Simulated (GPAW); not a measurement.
Runs of GPAW 26.7.0 on CdBr. Symmetry: Fm-3m, No. 225, cubic system. The conventional cell has a = 6.145 Å, b = 6.145 Å, c = 6.145 Å, α = 90.00°, β = 90.00°, γ = 90.00°. Cd (site symmetry m-3m) is surrounded by 6 Br at 3.07 Å. Br (site symmetry m-3m) is surrounded by 6 Cd at 3.07 Å. The cell was built by a generator and needn't be a form met in nature.

```tsv
task	level	cell	k mesh	optimizer	fmax	max steps	convergence	band path	gap on the mesh (eV)	pressure (GPa)	relaxed volume (Å³/atom)
relaxation of cell and atoms	revPBE+D3(BJ)	relaxed	8 × 8 × 8	BFGS	0.02 eV/Å	60	density=1e-05 forces=0.0001	-	none	0.0	(a)
relaxation of cell and atoms	LDA	relaxed	6 × 6 × 6	BFGS	0.02 eV/Å	60	density=1e-05 forces=0.0001	-	none	0.0	26.49
band structure	LDA	as given	6 × 6 × 6	-	-	-	-	GXWKGLUWLK,UX	-	-2.9	-
relaxation of cell and atoms	revPBE	relaxed	8 × 8 × 8	BFGS	0.02 eV/Å	60	density=1e-05 forces=0.0001	-	none	0.0	(b)
relaxation of cell and atoms	revPBE+D4	relaxed	8 × 8 × 8	BFGS	0.02 eV/Å	60	density=1e-05 forces=0.0001	-	none	0.0	28.50
```

Alike in all rows: potentials or basis the program's PAW data sets (release 1.2.1) made for this functional, pw; no spin polarisation; cutoff (eV) 600; smearing fermi-dirac 0.05 eV.

**Question.** Estimate the missing entries.

**Answer.** (a) 28.11; (b) 31.79.

Caveats: an odd number of electrons without spin polarisation forces a metal; a magnetic or distorted state may lie lower; the real-space grid changes only in steps as the cell moves (some runs); pairwise dispersion overbinds metals, which lowers pressure and volume (some runs).

A k mesh can miss the band edges, and the runs leave out spin-orbit coupling on Br, Cd.

A gap of «none» marks a metal or a gap under the smearing width.

Not every run made on this cell is shown here.

Wall time of the runs with 2 atoms in the input: LDA cell relaxation, 14 s; LDA band structure, 17 s; revPBE+D3(BJ) cell relaxation, 41 s; revPBE cell relaxation, 65 s; revPBE+D4 cell relaxation, 76 s. They ran on one thread of AMD EPYC 9R45 (Zen 5) or Arm Neoverse V2. Each time covers all that its run computed. The hosts were shared with other jobs.
